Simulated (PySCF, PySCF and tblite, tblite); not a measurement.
# C₁₃H₉FS₃: conformers and averaged spectra, part 3 of 4

PySCF and tblite. Atoms count from 0. The steps go on from the part before.

## 9. Shieldings, conformer 4: PBE0/6-31G*

What the job is given:

```
{"job": {"xc": "PBE0", "basis": "6-31G*", "kind": "nmr", "pop": false}, "charge": 0, "multiplicity": 1}
C      1.268402    -2.362037    -0.175477
C      0.502427    -1.083628    -0.088263
C     -0.902435    -1.050300    -0.080269
C     -1.433623     0.210708     0.039284
C     -2.809247     0.591084     0.080627
S     -3.302120     2.247957     0.261673
C     -4.966567     1.822462     0.216031
C     -5.154140     0.485191     0.070075
C     -3.929978    -0.203650    -0.005645
F     -3.876870    -1.539465    -0.152106
S     -0.173419     1.401048     0.147390
C      1.058635     0.175791     0.024106
C      2.435020     0.565781     0.064211
C      3.549238    -0.098758    -0.383094
C      4.743529     0.613784    -0.164130
C      4.540541     1.811676     0.443353
S      2.879149     2.101151     0.762717
H      1.633463    -2.523367    -1.190069
H      2.122023    -2.347075     0.499411
H      0.622602    -3.196017     0.087895
H     -1.507019    -1.935764    -0.153916
H     -5.708400     2.590322     0.300308
H     -6.109271    -0.003173     0.017103
H      3.517701    -1.048299    -0.882082
H      5.713492     0.248821    -0.451504
H      5.265821     2.548370     0.725643
```

Standard output:

```text
coarse grid: 25656 points
cycle   1  E = -1794.1060577816  dE =  3.689e+00  |g| = 6.220e-01  |ddm| = 5.917e+00
cycle   2  E = -1794.0224416277  dE =  8.362e-02  |g| = 8.554e-01  |ddm| = 1.553e+00
cycle   3  E = -1794.1900278205  dE = -1.676e-01  |g| = 1.606e-01  |ddm| = 1.149e+00
cycle   4  E = -1794.1970980416  dE = -7.070e-03  |g| = 5.743e-02  |ddm| = 2.841e-01
cycle   5  E = -1794.1978149619  dE = -7.169e-04  |g| = 2.270e-02  |ddm| = 7.611e-02
cycle   6  E = -1794.1979238429  dE = -1.089e-04  |g| = 9.248e-03  |ddm| = 3.378e-02
cycle   7  E = -1794.1979460043  dE = -2.216e-05  |g| = 2.402e-03  |ddm| = 1.295e-02
cycle   8  E = -1794.1979473720  dE = -1.368e-06  |g| = 6.448e-04  |ddm| = 3.294e-03
final grid: 240896 points
cycle   9  E = -1794.0327446781  dE = -3.714e-05  |g| = 1.573e-02  |ddm| = 6.274e-02
cycle  10  E = -1794.0326298155  dE =  1.149e-04  |g| = 2.529e-02  |ddm| = 4.966e-02
cycle  11  E = -1794.0328109726  dE = -1.812e-04  |g| = 2.948e-03  |ddm| = 3.605e-02
cycle  12  E = -1794.0328134300  dE = -2.457e-06  |g| = 6.769e-04  |ddm| = 4.358e-03
cycle  13  E = -1794.0328135367  dE = -1.068e-07  |g| = 1.563e-04  |ddm| = 8.809e-04
cycle  14  E = -1794.0328135404  dE = -3.692e-09  |g| = 9.696e-05  |ddm| = 2.609e-04
cycle  15  E = -1794.0328135427  dE = -2.241e-09  |g| = 3.497e-05  |ddm| = 1.473e-04
cycle  16  E = -1794.0328135430  dE = -3.356e-10  |g| = 6.609e-06  |ddm| = 4.990e-05
converged SCF energy = -1794.0328135430

GIAO shielding tensors (ppm)
atom      isotropic    diamagn.    paramagn.     s11        s22        s33       span
  0 C      177.803     255.429     -77.626    169.102    172.331    191.977     22.875
  1 C       68.192     254.152    -185.959     15.046     40.736    148.795    133.749
  2 C       73.207     264.090    -190.883     17.516     61.746    140.360    122.844
  3 C       65.517     268.285    -202.768      5.769     51.821    138.961    133.191
  4 C       76.308     260.537    -184.229     29.500     53.499    145.926    116.426
  5 S      379.985    1061.881    -681.897    256.525    426.703    456.725    200.200
  6 C       79.312     268.316    -189.004     -3.625     73.980    167.581    171.206
  7 C       83.756     261.311    -177.555     20.525     71.020    159.723    139.199
  8 C       48.306     247.258    -198.952      8.591     55.073     81.254     72.663
  9 F      321.747     480.754    -159.006    219.165    314.536    431.541    212.376
 10 S      349.103    1065.638    -716.536    245.310    340.726    461.272    215.962
 11 C       67.013     268.684    -201.671      8.890     62.003    130.146    121.255
 12 C       58.700     258.938    -200.238      0.317     41.585    134.200    133.883
 13 C       79.767     260.060    -180.293     20.708     56.313    162.280    141.571
 14 C       75.846     258.407    -182.561      5.629     63.979    157.931    152.302
 15 C       75.396     267.907    -192.512     -2.892     73.296    155.784    158.676
 16 S      339.884    1062.167    -722.283    221.729    387.441    410.481    188.752
 17 H       30.025      32.859      -2.835     25.698     28.216     36.159     10.461
 18 H       29.990      33.316      -3.326     24.960     31.094     33.916      8.956
 19 H       30.029      32.115      -2.087     23.717     30.409     35.960     12.243
 20 H       25.140      35.486     -10.346     19.125     25.835     30.459     11.334
 21 H       25.794      25.751       0.042     22.405     25.855     29.120      6.715
 22 H       25.840      25.197       0.643     22.568     26.553     28.399      5.831
 23 H       25.473      34.265      -8.791     20.476     26.202     29.743      9.266
 24 H       25.491      25.963      -0.472     22.040     26.043     28.389      6.349
 25 H       25.648      26.639      -0.991     22.106     25.839     28.998      6.893
```

It took 3.8 min on 1 thread of Intel Xeon Platinum 8259CL at 2.50GHz, shared host; peak memory 1.6 GiB.

This run: HOMO -5.30 eV, LUMO -1.52 eV; dipole 0.63 D.

## 10. The ensemble: properties at PBE0/6-31G*

What the job is given:

```
{"job": {"study": "conf", "smiles": "Cc1cc(-c2sccc2F)sc1-c1cccs1", "search": {"seed": 897, "n_embed": 90, "ff_keep": 18, "window": 2.5, "nmax": 6, "temps": [150, 220, 273.15, 298.15, 800], "t_ref": 298.15, "order": 0.0005, "w0": 0}, "level": {"nmr": {"xc": "PBE0", "basis": "6-31G*"}}, "kind": "conf"}, "charge": 0, "multiplicity": 1}
C     -1.244053    -2.155754     1.301653
C     -0.471323    -1.049394     0.663052
C      0.925680    -0.952413     0.763437
C      1.466426     0.110732     0.082449
C      2.843605     0.468048    -0.008044
S      4.079367    -0.466897     0.783897
C      5.321296     0.569355     0.198593
C      4.833527     1.581848    -0.562656
C      3.431606     1.517577    -0.674094
F      2.727041     2.417561    -1.379133
S      0.227366     1.029251    -0.714240
C     -1.009124    -0.037020    -0.108680
C     -2.375021     0.214776    -0.455132
C     -3.527268    -0.180843     0.176704
C     -4.694799     0.268927    -0.468639
C     -4.433691     1.001313    -1.582594
S     -2.749280     1.162702    -1.870600
H     -0.579762    -2.986616     1.526523
H     -1.695393    -1.820654     2.235750
H     -2.036076    -2.503710     0.641718
H      1.531365    -1.648270     1.317959
H      6.340167     0.362754     0.455807
H      5.427573     2.344864    -1.029846
H     -3.543056    -0.743775     1.090294
H     -5.688109     0.057920    -0.114277
H     -5.129110     1.460333    -2.256628
```

Standard output:

```text
conformer  sym    E(xTB)   E(DFT)   G(298.15 K)  weight  dipole/D
    1     Cs      0.000    0.000    0.272   0.2811    1.119
    2     Cs      0.196    0.554    0.817   0.1120    0.526
    3     C1      2.374    0.290    0.000   0.4449    1.733
    4     C1      2.438    0.901    0.599   0.1620    0.631

mean shielding (ppm) by class
class atoms           150 K      220 K   273.15 K   298.15 K      800 K
  0 C  0            177.694    177.737    177.751    177.755    177.771
  1 C  1             69.523     69.415     69.347     69.319     69.092
  2 C  2             75.381     75.161      75.04     74.994     74.631
  3 C  3             66.646     66.489     66.417     66.391     66.205
  4 C  4             75.536     75.612     75.654     75.671       75.8
  5 S  5            385.114    384.689    384.436    384.338    383.526
  6 C  6             79.239     79.254     79.261     79.263     79.279
  7 C  7             83.858     83.843     83.836     83.833     83.814
  8 C  8             48.202     48.196     48.196     48.196     48.204
  9 F  9            323.852    323.576    323.438    323.386    323.004
 10 S  10           347.361    347.228    347.256    347.278    347.591
 11 C  11            63.766     64.117     64.302     64.371     64.908
 12 C  12            59.098     59.033     59.006     58.996     58.935
 13 C  13            80.274     80.159     80.112     80.096     79.997
 14 C  14            76.363     76.281     76.247     76.235     76.154
 15 C  15            74.923     74.996     75.027     75.037      75.11
 16 S  16           346.609    345.582    345.139    344.984    343.919
 17 H  17,18,19       30.04     30.035     30.033     30.033     30.029
 18 H  20            25.475     25.438     25.419     25.412     25.355
 19 H  21            25.733      25.74     25.743     25.745     25.755
 20 H  22            25.841     25.841     25.841     25.841     25.841
 21 H  23            25.277     25.313     25.328     25.333     25.367
 22 H  24             25.45     25.455     25.458     25.459     25.465
 23 H  25             25.59     25.599     25.603     25.605     25.614
```

Wall time 16 min (1 thread of Intel Xeon Platinum 8259CL at 2.50GHz, shared host). This counts the runs that the step sums up.

The search (ETKDG, MMFF94s, GFN2-xTB) embedded 90 structures, kept 4 distinct ones after the force field and 4 after xTB; 4 were carried on (window 2.5 kcal/mol at the search's own energies). Energies: PBE0/6-31G* with D3(BJ).

Conformer by conformer (298 K):

```csv
no.,group,mirror pair,ΔE xTB,ΔE DFT,ΔG,weight (%),μ (D),S10–C3–C4–S5 (°),S10–C11–C12–S16 (°),"A, B, C (GHz)"
1,Cs,no,0.00,0.00,0.27,28.1,1.12,-180,180,"0.99, 0.18, 0.15"
2,Cs,no,0.20,0.55,0.82,11.2,0.53,1,-179,"0.97, 0.18, 0.15"
3,C1,yes,2.37,0.29,0.00,44.5,1.73,-180,22,"0.91, 0.19, 0.16"
4,C1,yes,2.44,0.90,0.60,16.2,0.63,-1,21,"0.89, 0.18, 0.15"
```

Energies in kcal/mol. ΔG holds xTB vibrations and rotation, symmetry numbers and mirror pairs.

Weights (%) by temperature:

```csv
no.,150 K,220 K,273 K,298 K,800 K
3,41.8,44.7,44.7,44.5,40.1
1,46.2,34.6,29.8,28.1,17.7
4,5.1,11.0,14.7,16.2,29.0
2,6.9,9.7,10.8,11.2,13.1
```

Other ways of weighting, at the same temperature:

```csv
scheme,3,1,4,2,mean μ (D)
DFT free energy,44,28,16,11,1.25
"DFT energy, symmetry counted",40,33,14,13,1.22
DFT energy alone,28,45,10,18,1.14
"xTB energy, symmetry counted",2,56,2,40,0.88
xTB free energy,3,55,2,40,0.89
lowest conformer only,100,0,0,0,1.73
equal weights,25,25,25,25,1.00
conformers found from three starts alone,62,0,23,16,1.30
```

Shifts against references run at the same level (19F CFCl3 192.5, 1H TMS 32.41, 13C TMS 196.4 ppm of shielding), by class of atoms, at 298 K:

```csv
atoms,environment,no. 3,no. 1,no. 4,average
C8,aromatic carbon bearing fluorine,148.3,148.1,148.1,148.2
C12,substituted aromatic carbon next to the ring sulfur,137.7,136.9,137.7,137.4
C11,substituted aromatic carbon next to the ring sulfur,132.5,133.4,129.4,132.0
C3,substituted aromatic carbon next to the ring sulfur,130.3,129.1,130.9,130.0
C1,substituted aromatic carbon,126.3,127.0,128.2,127.1
C2,aromatic CH,120.8,120.6,123.2,121.4
C15,aromatic CH next to the ring sulfur,121.0,121.8,121.0,121.4
C4,substituted aromatic carbon next to the ring sulfur,121.0,121.0,120.1,120.7
C14,aromatic CH,120.5,119.6,120.5,120.2
C6,aromatic CH next to the ring sulfur,117.1,117.2,117.1,117.1
C13,aromatic CH,116.7,115.5,116.6,116.3
C7,aromatic CH,112.5,112.5,112.6,112.6
C0,methyl carbon on an aromatic ring,18.2,19.0,18.6,18.6
H23,hydrogen on an aromatic CH,6.93,7.33,6.94,7.08
H20,hydrogen on an aromatic CH,6.94,6.86,7.27,7.00
H24,hydrogen on an aromatic CH,6.93,6.99,6.92,6.95
H25,hydrogen on an aromatic CH next to the ring sulfur,6.77,6.87,6.76,6.81
H21,hydrogen on an aromatic CH next to the ring sulfur,6.68,6.69,6.62,6.67
H22,hydrogen on an aromatic CH,6.56,6.58,6.57,6.57
"H17, H18, H19",hydrogen on a methyl carbon on an aromatic ring,2.40,2.35,2.40,2.38
S16,aromatic ring sulfur,341 (σ),352 (σ),340 (σ),345 (σ)
S10,aromatic ring sulfur,342 (σ),350 (σ),349 (σ),347 (σ)
S5,aromatic ring sulfur,386 (σ),385 (σ),380 (σ),384 (σ)
F9,aryl fluorine,-131.2,-132.0,-129.2,-130.8
```

Effective distances for nuclear Overhauser effects, ⟨r⁻⁶⟩^(−1/6) over all pairs of two classes (Å): H23···H24 2.59; H24···H25 2.62; H21···H22 2.64; H17···H23 2.76; H17···H20 2.88.

## 11. Shieldings, conformer 1: CAM-B3LYP/6-31G*

What the job is given:

```
{"job": {"xc": "CAM-B3LYP", "basis": "6-31G*", "grid": 1, "kind": "nmr", "pop": false}, "charge": 0, "multiplicity": 1}
C      1.584715    -1.700570    -1.959665
C      0.656585    -0.908953    -1.088091
C     -0.746648    -1.022429    -1.167494
C     -1.411970    -0.208440    -0.280635
C     -2.825938    -0.081311    -0.103033
S     -3.961118    -0.997412    -1.045193
C     -5.295858    -0.275242    -0.235241
C     -4.913761     0.624693     0.712247
C     -3.509558     0.723420     0.775126
F     -2.893677     1.541740     1.628827
S     -0.306268     0.719886     0.675458
C      1.056570     0.003074    -0.128239
C      2.377278     0.402009     0.257838
C      2.707199     1.324773     1.224123
C      4.100975     1.496068     1.367927
C      4.813362     0.707831     0.516155
S      3.801712    -0.260449    -0.480037
H      2.243277    -2.325541    -1.352590
H      1.019036    -2.343271    -2.634205
H      2.213136    -1.035578    -2.556074
H     -1.252238    -1.684094    -1.857405
H     -6.301078    -0.554898    -0.503075
H     -5.582496     1.194292     1.339451
H      1.972902     1.860234     1.809036
H      4.548119     2.178631     2.077076
H      5.884696     0.644152     0.420081
```

Standard output:

```text
final grid: 113840 points
cycle   1  E = -1794.7295569277  dE =  4.237e+00  |g| = 5.941e-01  |ddm| = 5.894e+00
cycle   2  E = -1794.7423374055  dE = -1.278e-02  |g| = 6.407e-01  |ddm| = 1.215e+00
cycle   3  E = -1794.8181707777  dE = -7.583e-02  |g| = 9.064e-02  |ddm| = 6.196e-01
cycle   4  E = -1794.8197802975  dE = -1.610e-03  |g| = 4.373e-02  |ddm| = 1.457e-01
cycle   5  E = -1794.8202402680  dE = -4.600e-04  |g| = 1.559e-02  |ddm| = 6.259e-02
cycle   6  E = -1794.8203031037  dE = -6.284e-05  |g| = 4.975e-03  |ddm| = 2.249e-02
cycle   7  E = -1794.8203107319  dE = -7.628e-06  |g| = 1.426e-03  |ddm| = 7.466e-03
cycle   8  E = -1794.8203117710  dE = -1.039e-06  |g| = 8.412e-04  |ddm| = 3.282e-03
cycle   9  E = -1794.8203120442  dE = -2.733e-07  |g| = 2.619e-04  |ddm| = 1.476e-03
cycle  10  E = -1794.8203120772  dE = -3.301e-08  |g| = 1.079e-04  |ddm| = 5.616e-04
cycle  11  E = -1794.8203120829  dE = -5.612e-09  |g| = 3.740e-05  |ddm| = 2.326e-04
cycle  12  E = -1794.8203120833  dE = -4.675e-10  |g| = 1.932e-05  |ddm| = 7.044e-05
converged SCF energy = -1794.8203120833

GIAO shielding tensors (ppm)
atom      isotropic    diamagn.    paramagn.     s11        s22        s33       span
  0 C      175.686     253.489     -77.804    169.229    171.308    186.520     17.291
  1 C       65.782     252.527    -186.745      7.567     38.939    150.839    143.272
  2 C       73.837     263.603    -189.766     12.454     75.690    133.368    120.913
  3 C       62.676     269.168    -206.492     -8.914     52.359    144.584    153.498
  4 C       72.787     260.618    -187.831     24.294     49.532    144.535    120.241
  5 S      382.669    1062.317    -679.648    244.685    440.210    463.113    218.429
  6 C       73.315     265.586    -192.271    -15.151     69.505    165.590    180.740
  7 C       81.002     260.268    -179.266     12.473     70.851    159.681    147.208
  8 C       45.972     249.635    -203.663     -0.313     54.765     83.463     83.775
  9 F      334.201     485.475    -151.275    239.994    321.559    441.049    201.055
 10 S      346.512    1069.603    -723.092    232.572    381.604    425.359    192.787
 11 C       60.441     270.161    -209.720     -7.040     53.933    134.432    141.472
 12 C       55.262     259.625    -204.363    -10.919     38.966    137.737    148.656
 13 C       78.372     261.667    -183.294     13.858     67.785    153.474    139.616
 14 C       73.204     256.827    -183.624     -3.226     60.386    162.450    165.676
 15 C       70.597     266.316    -195.719    -14.910     73.629    153.071    167.981
 16 S      348.009    1062.327    -714.319    222.811    388.963    432.252    209.441
 17 H       30.044      31.574      -1.529     24.983     30.594     34.556      9.573
 18 H       30.074      30.510      -0.436     23.594     30.811     35.817     12.223
 19 H       30.040      31.388      -1.348     24.970     30.631     34.518      9.547
 20 H       25.544      33.496      -7.952     19.849     25.840     30.943     11.094
 21 H       25.629      24.006       1.624     22.275     26.045     28.568      6.293
 22 H       25.770      25.810      -0.041     22.567     26.712     28.031      5.464
 23 H       25.091      36.126     -11.034     19.169     25.972     30.133     10.964
 24 H       25.378      26.588      -1.210     21.855     26.188     28.092      6.238
 25 H       25.524      25.358       0.167     22.011     26.190     28.372      6.362
```

It took 4.8 min on 1 thread of Intel Xeon Platinum 8259CL at 2.50GHz, shared host; peak memory 1.9 GiB.

This run: HOMO -6.23 eV, LUMO -0.44 eV; dipole 1.16 D.

## 12. Shieldings, conformer 2: CAM-B3LYP/6-31G*

What the job is given:

```
{"job": {"xc": "CAM-B3LYP", "basis": "6-31G*", "grid": 1, "kind": "nmr", "pop": false}, "charge": 0, "multiplicity": 1}
C      1.555065    -0.745130    -2.210723
C      0.656137    -0.284367    -1.102900
C     -0.740596    -0.160553    -1.257740
C     -1.376194     0.278355    -0.120385
C     -2.773886     0.516578     0.073848
S     -3.398622     1.096174     1.584734
C     -5.008678     1.099202     0.980193
C     -5.085255     0.679850    -0.313073
C     -3.809393     0.352897    -0.813852
F     -3.632130    -0.084193    -2.062671
S     -0.253326     0.546651     1.170495
C      1.080745     0.063846     0.166131
C      2.402653     0.074317     0.717124
C      2.754583     0.416894     2.002884
C      4.143959     0.326673     2.235280
C      4.831335    -0.080240     1.132419
S      3.800598    -0.363257    -0.213223
H      0.973475    -0.969353    -3.104807
H      2.288880     0.025886    -2.455938
H      2.101045    -1.643576    -1.914593
H     -1.257151    -0.387433    -2.179005
H     -5.820741     1.412504     1.614813
H     -5.992551     0.602011    -0.892645
H      2.038795     0.721596     2.753144
H      4.605920     0.556189     3.185294
H      5.894286    -0.229756     1.038471
```

Standard output:

```text
final grid: 113840 points
cycle   1  E = -1794.7283509361  dE =  4.236e+00  |g| = 5.958e-01  |ddm| = 5.889e+00
cycle   2  E = -1794.7400783045  dE = -1.173e-02  |g| = 6.430e-01  |ddm| = 1.226e+00
cycle   3  E = -1794.8168876093  dE = -7.681e-02  |g| = 8.972e-02  |ddm| = 6.333e-01
cycle   4  E = -1794.8184400620  dE = -1.552e-03  |g| = 4.567e-02  |ddm| = 1.477e-01
cycle   5  E = -1794.8189330535  dE = -4.930e-04  |g| = 1.580e-02  |ddm| = 6.242e-02
cycle   6  E = -1794.8189972016  dE = -6.415e-05  |g| = 4.955e-03  |ddm| = 2.273e-02
cycle   7  E = -1794.8190047228  dE = -7.521e-06  |g| = 1.371e-03  |ddm| = 7.257e-03
cycle   8  E = -1794.8190057067  dE = -9.839e-07  |g| = 8.811e-04  |ddm| = 3.276e-03
cycle   9  E = -1794.8190059941  dE = -2.874e-07  |g| = 2.510e-04  |ddm| = 1.490e-03
cycle  10  E = -1794.8190060257  dE = -3.156e-08  |g| = 9.845e-05  |ddm| = 5.570e-04
cycle  11  E = -1794.8190060304  dE = -4.771e-09  |g| = 3.425e-05  |ddm| = 2.113e-04
cycle  12  E = -1794.8190060308  dE = -4.015e-10  |g| = 1.743e-05  |ddm| = 6.937e-05
converged SCF energy = -1794.8190060308

GIAO shielding tensors (ppm)
atom      isotropic    diamagn.    paramagn.     s11        s22        s33       span
  0 C      175.467     254.198     -78.731    168.846    171.150    186.404     17.558
  1 C       63.984     253.494    -189.510      6.007     38.760    147.185    141.178
  2 C       70.943     264.418    -193.475     10.433     62.575    139.822    129.389
  3 C       62.441     268.067    -205.627     -6.578     54.392    139.509    146.087
  4 C       73.492     260.779    -187.287     23.133     50.976    146.366    123.233
  5 S      377.192    1063.195    -686.002    240.079    425.495    466.002    225.923
  6 C       73.549     266.130    -192.580    -13.574     68.817    165.405    178.979
  7 C       80.743     260.640    -179.897     12.763     70.974    158.491    145.729
  8 C       46.221     249.618    -203.397      1.025     55.071     82.568     81.543
  9 F      331.298     481.677    -150.379    236.927    318.249    438.719    201.792
 10 S      356.785    1068.435    -711.650    236.150    361.576    472.629    236.479
 11 C       63.287     268.866    -205.578      0.932     56.089    132.841    131.908
 12 C       55.267     259.638    -204.370    -10.836     38.665    137.973    148.808
 13 C       77.946     261.221    -183.274     13.343     67.912    152.584    139.242
 14 C       73.233     256.590    -183.358     -3.146     60.338    162.507    165.653
 15 C       70.564     266.440    -195.876    -14.791     73.543    152.941    167.732
 16 S      347.369    1062.460    -715.092    223.058    386.880    432.168    209.111
 17 H       30.053      31.523      -1.470     23.673     30.674     35.811     12.138
 18 H       30.057      31.782      -1.725     25.072     30.561     34.538      9.466
 19 H       30.048      32.187      -2.139     25.047     30.671     34.425      9.378
 20 H       25.140      35.475     -10.334     19.140     25.687     30.594     11.454
 21 H       25.693      24.842       0.851     22.337     25.994     28.746      6.409
 22 H       25.781      24.688       1.093     22.601     26.562     28.180      5.579
 23 H       25.151      35.232     -10.081     19.287     25.891     30.274     10.987
 24 H       25.378      25.936      -0.558     21.862     26.196     28.075      6.213
 25 H       25.523      25.312       0.211     22.009     26.179     28.381      6.373
```

Wall time 4.8 min (1 thread of Intel Xeon Platinum 8259CL at 2.50GHz, shared host); peak memory 2 GiB.

Key values: HOMO -6.24 eV, LUMO -0.49 eV; dipole 0.61 D.

(Part 3 of 4 ends here.)
